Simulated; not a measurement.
# Cd2SO: how the settings move a single-point run

Aim: see which settings change the result for Cd2SO, by how much, and at what cost. The cell is built on a prototype (ordering on wurtzite) and needn't be the phase found in nature.

Method: reference: DFT, PBE, plane waves, PAW.

2 further runs of the same task are left out: 1 for a known fault of the program, 1 that didn't finish.

## Step 1: The starting structure

It takes space group P3m1 (No. 156, trigonal). The conventional cell has a = 3.859 Å, b = 3.859 Å, c = 6.353 Å, α = 90.00°, β = 90.00°, γ = 120.00°. Around O (site symmetry 3m) lie 4 Cd at 2.18 to 2.30 Å. Around S (site symmetry 3m) lie 4 Cd at 2.48 to 2.54 Å. Around Cd (site symmetry 3m) lie 1 O at 2.18 Å and 3 S at 2.48 Å. Cd (site symmetry 3m) has 3 O at 2.30 Å and 1 S at 2.54 Å as nearest neighbours.

Coordinates:

```cif
data_structure
_symmetry_space_group_name_H-M 'P 1'
_symmetry_Int_Tables_number 1
_cell_length_a 3.8593
_cell_length_b 3.8593
_cell_length_c 6.3534
_cell_angle_alpha 90.000
_cell_angle_beta 90.000
_cell_angle_gamma 120.000
_cell_volume 81.95
loop_
_atom_site_label
_atom_site_type_symbol
_atom_site_fract_x
_atom_site_fract_y
_atom_site_fract_z
_atom_site_occupancy
O1 O 0.66667 0.33333 0.00493 1
S1 S 0.33333 0.66667 0.49144 1
Cd1 Cd 0.66667 0.33333 0.66136 1
Cd2 Cd 0.33333 0.66667 0.09227 1
```

## Step 2: The reference run

File input.yaml:

```yaml
crystal:
  lattice:
    - [3.859286724, 0.0, 0.0]
    - [-1.929643362, 3.3422403435, 0.0]
    - [0.0, 0.0, 6.3534433022]
  atoms:
    - { symbol: O, position: [0.6666666667, 0.3333333333, 0.0049300252] }
    - { symbol: S, position: [0.3333333333, 0.6666666667, 0.4914436408] }
    - { symbol: Cd, position: [0.6666666667, 0.3333333333, 0.6613578965] }
    - { symbol: Cd, position: [0.3333333333, 0.6666666667, 0.0922684375] }
kpoints:
  mp_grid: { grid: [6, 6, 4] }
hamiltonian:
  xc: pbe
scf:
  occupations: { method: fermi_dirac, width: 0.02 }
  n_extra_bands: 5
output:
  forces: true
  stress: true
  eigenvalues: true
```

Command:

```
dft run input.yaml --threads 4 --pin off --max-ram 3686MiB --backend cpu --events-out ev --progress --plain --runs-dir out
```

What it wrote (excerpt; [...] marks lines left out):

```text
Warning: RAYON_NUM_THREADS=4 ignored (pool sized by the plan → 4); use --threads N
scf.n_extra_bands = 5 over 26 filled bands (N_el = 52.0): the run solves 31 bands
[...]
Pseudopotentials: kind: paw
Pseudopotential: O, paw, valence charge 6, recommended cutoff 420 eV (normal), O.paw
Pseudopotential: S, paw, valence charge 6, recommended cutoff 420 eV (normal), S.paw
Pseudopotential: Cd, paw, valence charge 20, recommended cutoff 420 eV (normal), Cd.paw
Functional definition: PBE
[...]
Crystal: 4 atoms, lattice volume = 81.951 Å³
Basis set: ecut = 420 eV, 1617 PW (Γ), exchange–correlation on 54×54×90 points (8 copies of the dense FFT grid, shifted against one another)
Bands: 31, of which v1, the nominal top of the filled ones, is band 26 counted from 1 (25 counted from 0)
Symmetry: 6 space group operations
Space group: P3m1 (ITA 156), of the structure as read, at distance tolerance 4.3e-5 Å
k-points: 24 of 144 (time reversal used)
[...]
SCF iter   1: F=—  HF=-17978.893999 eV  |F-HF|=—  |Δ(HF+E_count)|=         —  Δρ=1.84e-3  dr2=2.77e-3  ethr=1.77e-3  ⟨swp⟩=6.2  Hψ=3031  notcnv=0
[...]
SCF iter   7: F=-17978.894897 eV  HF=-17978.894897 eV  |F-HF|=4.80e-10  |Δ(HF+E_count)|=   5.16e-8  Δρ=3.45e-6  dr2=5.94e-9  ethr=1.92e-10  ⟨swp⟩=7.2  Hψ=3014  notcnv=0
[...]
SCF converged after 7 iterations
Free energy (F): -17978.894897 eV
[...]
E sigma→0 (E₀):  -17978.894561 eV
Entropy (-TS):   -0.000670 eV (-0.168 meV/atom)
Fermi energy:    8.127399 eV
[...]
--- Forces (eV/Å), atoms counted from 1 ---
  atom   1  O     -0.00000000     0.00000000     0.05661681
  atom   2  S     -0.00000000     0.00000000    -0.02999833
  atom   3  Cd     0.00000000    -0.00000000    -0.08619675
  atom   4  Cd    -0.00000000     0.00000000     0.05956986
[...]
--- Stress (GPa, compression-positive) ---
        2.265846      -0.000000      -0.000000
       -0.000000       2.265846       0.000000
       -0.000000       0.000000       2.408153
  P = ⅓ Tr σ = 2.3133 GPa (23.133 kbar)
--- Band table (eV; the first three rows and the last of 24) ---
[...]
```

Wall time 2.7 s (4 threads of an Arm CPU, shared host); peak memory 0.42 GiB.

## Step 3: Changing settings: ecutwfc 600

Edit input.yaml of step 2 so:

```diff
@@ -21 +21,3 @@
   eigenvalues: true
+basis:
+  ecutwfc: 600
```

Command:

```
dft run input.yaml --threads 4 --pin off --max-ram 3686MiB --backend cpu --events-out ev --progress --plain --runs-dir out
```

What it wrote (excerpt; [...] marks lines left out):

```text
Warning: RAYON_NUM_THREADS=4 ignored (pool sized by the plan → 4); use --threads N
scf.n_extra_bands = 5 over 26 filled bands (N_el = 52.0): the run solves 31 bands
[...]
Pseudopotentials: kind: paw
Pseudopotential: O, paw, valence charge 6, recommended cutoff 420 eV (normal), O.paw
Pseudopotential: S, paw, valence charge 6, recommended cutoff 420 eV (normal), S.paw
Pseudopotential: Cd, paw, valence charge 20, recommended cutoff 420 eV (normal), Cd.paw
Functional definition: PBE
[...]
Crystal: 4 atoms, lattice volume = 81.951 Å³
Basis set: ecut = 600 eV, 2767 PW (Γ), exchange–correlation on 64×64×108 points (8 copies of the dense FFT grid, shifted against one another)
Bands: 31, of which v1, the nominal top of the filled ones, is band 26 counted from 1 (25 counted from 0)
Symmetry: 6 space group operations
Space group: P3m1 (ITA 156), of the structure as read, at distance tolerance 4.3e-5 Å
k-points: 24 of 144 (time reversal used)
[...]
SCF iter   1: F=—  HF=-17978.905464 eV  |F-HF|=—  |Δ(HF+E_count)|=         —  Δρ=1.98e-3  dr2=2.83e-3  ethr=1.77e-3  ⟨swp⟩=6.3  Hψ=3071  notcnv=0
[...]
SCF iter   7: F=-17978.906392 eV  HF=-17978.906392 eV  |F-HF|=4.84e-10  |Δ(HF+E_count)|=   2.17e-8  Δρ=3.39e-6  dr2=5.47e-9  ethr=1.92e-10  ⟨swp⟩=7.6  Hψ=3054  notcnv=0
[...]
SCF converged after 7 iterations
Free energy (F): -17978.906392 eV
[...]
E sigma→0 (E₀):  -17978.906056 eV
Entropy (-TS):   -0.000670 eV (-0.168 meV/atom)
Fermi energy:    8.126886 eV
[...]
--- Forces (eV/Å), atoms counted from 1 ---
  atom   1  O     -0.00000000     0.00000000     0.05692438
  atom   2  S     -0.00000000     0.00000000    -0.02984584
  atom   3  Cd     0.00000000    -0.00000000    -0.08662153
  atom   4  Cd    -0.00000000     0.00000000     0.05955338
[...]
--- Stress (GPa, compression-positive) ---
        2.264189      -0.000000      -0.000000
       -0.000000       2.264189       0.000000
       -0.000000       0.000000       2.409022
  P = ⅓ Tr σ = 2.3125 GPa (23.125 kbar)
--- Band table (eV; the first three rows and the last of 24) ---
[...]
```

Wall time 4.4 s (4 threads of an Arm CPU, shared host); peak memory 0.49 GiB.

Changing the cutoff moves the energy by -2.9 meV/atom. More plane waves (600 against 420 eV) lower the energy, so the reference carries about that much basis error. Cost: 4.4 s against 2.7 s.

## Step 4: Changed: occupations.width 0.2

Edit input.yaml of step 2 so:

```diff
@@ -15,3 +15,3 @@
 scf:
-  occupations: { method: fermi_dirac, width: 0.02 }
+  occupations: { method: fermi_dirac, width: 0.2 }
   n_extra_bands: 5
```

Command:

```
dft run input.yaml --threads 4 --pin off --max-ram 3686MiB --backend cpu --events-out ev --progress --plain --runs-dir out
```

What it wrote (excerpt; [...] marks lines left out):

```text
Warning: RAYON_NUM_THREADS=4 ignored (pool sized by the plan → 4); use --threads N
scf.n_extra_bands = 5 over 26 filled bands (N_el = 52.0): the run solves 31 bands
[...]
Pseudopotentials: kind: paw
Pseudopotential: O, paw, valence charge 6, recommended cutoff 420 eV (normal), O.paw
Pseudopotential: S, paw, valence charge 6, recommended cutoff 420 eV (normal), S.paw
Pseudopotential: Cd, paw, valence charge 20, recommended cutoff 420 eV (normal), Cd.paw
Functional definition: PBE
[...]
Crystal: 4 atoms, lattice volume = 81.951 Å³
Basis set: ecut = 420 eV, 1617 PW (Γ), exchange–correlation on 54×54×90 points (8 copies of the dense FFT grid, shifted against one another)
Bands: 31, of which v1, the nominal top of the filled ones, is band 26 counted from 1 (25 counted from 0)
Symmetry: 6 space group operations
Space group: P3m1 (ITA 156), of the structure as read, at distance tolerance 4.3e-5 Å
k-points: 24 of 144 (time reversal used)
[...]
SCF iter   1: F=—  HF=-17978.907725 eV  |F-HF|=—  |Δ(HF+E_count)|=         —  Δρ=1.85e-3  dr2=2.65e-3  ethr=1.77e-3  ⟨swp⟩=5.2  Hψ=2798  notcnv=0
[...]
SCF iter   7: F=-17978.908777 eV  HF=-17978.908777 eV  |F-HF|=1.92e-8  |Δ(HF+E_count)|=   3.43e-7  Δρ=4.25e-6  dr2=2.10e-8  ethr=1.92e-10  ⟨swp⟩=5.0  Hψ=3063  notcnv=0
[...]
SCF converged after 7 iterations
Free energy (F): -17978.908777 eV
[...]
E sigma→0 (E₀):  -17978.892126 eV
Entropy (-TS):   -0.033302 eV (-8.325 meV/atom)
Fermi energy:    8.470085 eV
[...]
--- Forces (eV/Å), atoms counted from 1 ---
  atom   1  O     -0.00000000     0.00000000     0.05153652
  atom   2  S     -0.00000000     0.00000000    -0.03297083
  atom   3  Cd     0.00000000    -0.00000000    -0.05233600
  atom   4  Cd    -0.00000000     0.00000000     0.03378788
[...]
--- Stress (GPa, compression-positive) ---
        2.247111      -0.000000      -0.000000
        0.000000       2.247111       0.000000
       -0.000000       0.000000       2.528270
  P = ⅓ Tr σ = 2.3408 GPa (23.408 kbar)
--- Band table (eV; the first three rows and the last of 24) ---
[...]
```

Wall time 2.6 s (4 threads of an Arm CPU, shared host); peak memory 0.42 GiB.

Changing the smearing moves the energy by +0.6 meV/atom (σ→0 values), and the largest force goes from 0.09 to 0.05 eV/Å.

## Step 5: Variant: mixing.ndim 2

Edit input.yaml of step 2 so:

```diff
@@ -17,2 +17,4 @@
   n_extra_bands: 5
+  mixing: { ndim: 2 }
+  max_iter: 98
 output:
```

Command:

```
dft run input.yaml --threads 4 --pin off --max-ram 3686MiB --backend cpu --events-out ev --progress --plain --runs-dir out
```

What it wrote (excerpt; [...] marks lines left out):

```text
Warning: RAYON_NUM_THREADS=4 ignored (pool sized by the plan → 4); use --threads N
scf.n_extra_bands = 5 over 26 filled bands (N_el = 52.0): the run solves 31 bands
[...]
Pseudopotentials: kind: paw
Pseudopotential: O, paw, valence charge 6, recommended cutoff 420 eV (normal), O.paw
Pseudopotential: S, paw, valence charge 6, recommended cutoff 420 eV (normal), S.paw
Pseudopotential: Cd, paw, valence charge 20, recommended cutoff 420 eV (normal), Cd.paw
Functional definition: PBE
[...]
Crystal: 4 atoms, lattice volume = 81.951 Å³
Basis set: ecut = 420 eV, 1617 PW (Γ), exchange–correlation on 54×54×90 points (8 copies of the dense FFT grid, shifted against one another)
Bands: 31, of which v1, the nominal top of the filled ones, is band 26 counted from 1 (25 counted from 0)
Symmetry: 6 space group operations
Space group: P3m1 (ITA 156), of the structure as read, at distance tolerance 4.3e-5 Å
k-points: 24 of 144 (time reversal used)
[...]
SCF iter   1: F=—  HF=-17978.893999 eV  |F-HF|=—  |Δ(HF+E_count)|=         —  Δρ=1.84e-3  dr2=2.77e-3  ethr=1.77e-3  ⟨swp⟩=6.2  Hψ=3031  notcnv=0
[...]
SCF iter   8: F=-17978.894897 eV  HF=-17978.894897 eV  |F-HF|=3.06e-9  |Δ(HF+E_count)|=   7.87e-8  Δρ=6.14e-6  dr2=1.96e-8  ethr=1.92e-10  ⟨swp⟩=5.8  Hψ=2977  notcnv=0
[...]
SCF converged after 8 iterations
Free energy (F): -17978.894897 eV
[...]
E sigma→0 (E₀):  -17978.894561 eV
Entropy (-TS):   -0.000670 eV (-0.168 meV/atom)
Fermi energy:    8.127435 eV
[...]
--- Forces (eV/Å), atoms counted from 1 ---
  atom   1  O     -0.00000000     0.00000000     0.05666555
  atom   2  S     -0.00000000     0.00000000    -0.02999244
  atom   3  Cd     0.00000000    -0.00000000    -0.08620537
  atom   4  Cd    -0.00000000     0.00000000     0.05955116
[...]
--- Stress (GPa, compression-positive) ---
        2.266010      -0.000000      -0.000000
       -0.000000       2.266010       0.000000
       -0.000000       0.000000       2.408433
  P = ⅓ Tr σ = 2.3135 GPa (23.135 kbar)
--- Band table (eV; the first three rows and the last of 24) ---
[...]
```

Wall time 2.9 s (4 threads of an Arm CPU, shared host); peak memory 0.42 GiB.

Same state: the changed mixing leaves the energy within 0.5 meV/atom. Cost: 8 SCF cycles against 7.

## Step 6: Changed: ecutrho_ratio 12

Edit input.yaml of step 2 so:

```diff
@@ -17,2 +17,3 @@
   n_extra_bands: 5
+  max_iter: 51
 output:
@@ -21 +22,3 @@
   eigenvalues: true
+basis:
+  ecutrho_ratio: 12
```

Command:

```
dft run input.yaml --threads 4 --pin off --max-ram 3686MiB --backend cpu --events-out ev --progress --plain --runs-dir out
```

What it wrote (excerpt; [...] marks lines left out):

```text
Warning: RAYON_NUM_THREADS=4 ignored (pool sized by the plan → 4); use --threads N
scf.n_extra_bands = 5 over 26 filled bands (N_el = 52.0): the run solves 31 bands
[...]
Pseudopotentials: kind: paw
Pseudopotential: O, paw, valence charge 6, recommended cutoff 420 eV (normal), O.paw
Pseudopotential: S, paw, valence charge 6, recommended cutoff 420 eV (normal), S.paw
Pseudopotential: Cd, paw, valence charge 20, recommended cutoff 420 eV (normal), Cd.paw
Functional definition: PBE
[...]
Crystal: 4 atoms, lattice volume = 81.951 Å³
Basis set: ecut = 420 eV, 1617 PW (Γ), exchange–correlation on 90×90×150 points (8 copies of the dense FFT grid, shifted against one another)
Bands: 31, of which v1, the nominal top of the filled ones, is band 26 counted from 1 (25 counted from 0)
Symmetry: 6 space group operations
Space group: P3m1 (ITA 156), of the structure as read, at distance tolerance 4.3e-5 Å
k-points: 24 of 144 (time reversal used)
[...]
SCF iter   1: F=—  HF=-17978.894076 eV  |F-HF|=—  |Δ(HF+E_count)|=         —  Δρ=1.84e-3  dr2=2.77e-3  ethr=1.77e-3  ⟨swp⟩=6.2  Hψ=3031  notcnv=0
[...]
SCF iter   7: F=-17978.894910 eV  HF=-17978.894910 eV  |F-HF|=1.38e-10  |Δ(HF+E_count)|=   4.95e-8  Δρ=3.45e-6  dr2=6.04e-9  ethr=1.92e-10  ⟨swp⟩=7.1  Hψ=3011  notcnv=0
[...]
SCF converged after 7 iterations
Free energy (F): -17978.894910 eV
[...]
E sigma→0 (E₀):  -17978.894575 eV
Entropy (-TS):   -0.000670 eV (-0.168 meV/atom)
Fermi energy:    8.127399 eV
[...]
--- Forces (eV/Å), atoms counted from 1 ---
  atom   1  O     -0.00000000     0.00000000     0.05661952
  atom   2  S     -0.00000000     0.00000000    -0.02999930
  atom   3  Cd     0.00000000    -0.00000000    -0.08619497
  atom   4  Cd    -0.00000000     0.00000000     0.05956795
[...]
--- Stress (GPa, compression-positive) ---
        2.265850      -0.000000      -0.000000
       -0.000000       2.265850       0.000000
       -0.000000       0.000000       2.408164
  P = ⅓ Tr σ = 2.3133 GPa (23.133 kbar)
--- Band table (eV; the first three rows and the last of 24) ---
[...]
```

Run time: 3 s. Hardware: 4 threads of an Arm CPU, shared host; peak memory 0.54 GiB.

Changing the numerical grids hardly moves the energy: 0.0 meV/atom.

## Step 7: Variant: occupations.method gaussian, occupations.width 0.05

Edit input.yaml of step 2 so:

```diff
@@ -15,3 +15,3 @@
 scf:
-  occupations: { method: fermi_dirac, width: 0.02 }
+  occupations: { method: gaussian, width: 0.05 }
   n_extra_bands: 5
```

Command:

```
dft run input.yaml --threads 4 --pin off --max-ram 3686MiB --backend cpu --events-out ev --progress --plain --runs-dir out
```

What it wrote (excerpt; [...] marks lines left out):

```text
Warning: RAYON_NUM_THREADS=4 ignored (pool sized by the plan → 4); use --threads N
scf.n_extra_bands = 5 over 26 filled bands (N_el = 52.0): the run solves 31 bands
[...]
Pseudopotentials: kind: paw
Pseudopotential: O, paw, valence charge 6, recommended cutoff 420 eV (normal), O.paw
Pseudopotential: S, paw, valence charge 6, recommended cutoff 420 eV (normal), S.paw
Pseudopotential: Cd, paw, valence charge 20, recommended cutoff 420 eV (normal), Cd.paw
Functional definition: PBE
[...]
Crystal: 4 atoms, lattice volume = 81.951 Å³
Basis set: ecut = 420 eV, 1617 PW (Γ), exchange–correlation on 54×54×90 points (8 copies of the dense FFT grid, shifted against one another)
Bands: 31, of which v1, the nominal top of the filled ones, is band 26 counted from 1 (25 counted from 0)
Symmetry: 6 space group operations
Space group: P3m1 (ITA 156), of the structure as read, at distance tolerance 4.3e-5 Å
k-points: 24 of 144 (time reversal used)
[...]
SCF iter   1: F=—  HF=-17978.893981 eV  |F-HF|=—  |Δ(HF+E_count)|=         —  Δρ=1.84e-3  dr2=2.77e-3  ethr=1.77e-3  ⟨swp⟩=5.9  Hψ=2927  notcnv=0
[...]
SCF iter   7: F=-17978.894879 eV  HF=-17978.894879 eV  |F-HF|=5.78e-10  |Δ(HF+E_count)|=   5.22e-8  Δρ=3.47e-6  dr2=6.01e-9  ethr=1.92e-10  ⟨swp⟩=7.2  Hψ=3094  notcnv=0
[...]
SCF converged after 7 iterations
Free energy (F): -17978.894879 eV
[...]
E sigma→0 (E₀):  -17978.894559 eV
Entropy (-TS):   -0.000639 eV (-0.160 meV/atom)
Fermi energy:    8.128024 eV
[...]
--- Forces (eV/Å), atoms counted from 1 ---
  atom   1  O     -0.00000000     0.00000000     0.05660573
  atom   2  S     -0.00000000     0.00000000    -0.03001629
  atom   3  Cd     0.00000000     0.00000000    -0.08620909
  atom   4  Cd    -0.00000000     0.00000000     0.05961316
[...]
--- Stress (GPa, compression-positive) ---
        2.265879      -0.000000      -0.000000
       -0.000000       2.265879       0.000000
       -0.000000       0.000000       2.407903
  P = ⅓ Tr σ = 2.3132 GPa (23.132 kbar)
--- Band table (eV; the first three rows and the last of 24) ---
[...]
```

Run time: 2.7 s. Hardware: 4 threads of an Arm CPU, shared host; peak memory 0.43 GiB.

Changing the smearing hardly moves the energy: 0.0 meV/atom.

## Step 8: Comparison

| run | ending | energy change | pressure (GPa) | gap (eV) | force (eV/Å) | cycles | time |
| --- | --- | --- | --- | --- | --- | --- | --- |
| reference | converged | 0 | 2.3 | 0.00 | 0.09 | 7 | 2.7 s |
| 1: ecutwfc 600 | converged | -2.9 meV/atom | 2.3 | 0.00 | 0.09 | 7 | 4.4 s |
| 2: occupations.width 0.2 | converged | +0.6 meV/atom (σ→0) | 2.3 | 0.00 | 0.05 | 7 | 2.6 s |
| 3: mixing.ndim 2 | converged | 0.0 meV/atom | 2.3 | 0.00 | 0.09 | 8 | 2.9 s |
| 4: ecutrho_ratio 12 | converged | 0.0 meV/atom | 2.3 | 0.00 | 0.09 | 7 | 3 s |
| 5: occupations.method gaussian, occupations.width 0.05 | converged | 0.0 meV/atom (σ→0) | 2.3 | 0.00 | 0.09 | 7 | 2.7 s |

Residual by cycle in the longest SCF loop of each run; runs are numbered as in the table. The quantity is the density residual dr2, in eV.

| cycle | reference | run 1 | run 2 | run 3 | run 4 | run 5 |
| --- | --- | --- | --- | --- | --- | --- |
| 1 | 0.00277 | 0.00283 | 0.00265 | 0.00277 | 0.00277 | 0.00277 |
| 2 | 0.00541 | 0.00618 | 6.8e-4 | 0.00541 | 0.00541 | 0.00545 |
| 3 | 0.00119 | 0.00138 | 2.1e-4 | 0.00119 | 0.00119 | 0.00122 |
| 4 | 4.6e-5 | 5.7e-5 | 2.2e-5 | 1.2e-4 | 4.6e-5 | 4.9e-5 |
| 5 | 2.0e-6 | 1.8e-6 | 4.4e-6 | 4.1e-5 | 1.9e-6 | 1.9e-6 |
| 6 | 1.2e-7 | 1.7e-7 | 3.4e-7 | 3.4e-6 | 1.3e-7 | 1.3e-7 |
| 7 | 5.9e-9 | 5.5e-9 | 2.1e-8 | 4.4e-7 | 6.0e-9 | 6.0e-9 |
| 8 | - | - | - | 2.0e-8 | - | - |

What this shows: Semilocal functionals close small gaps, so the missing gap need not be the real solid's.
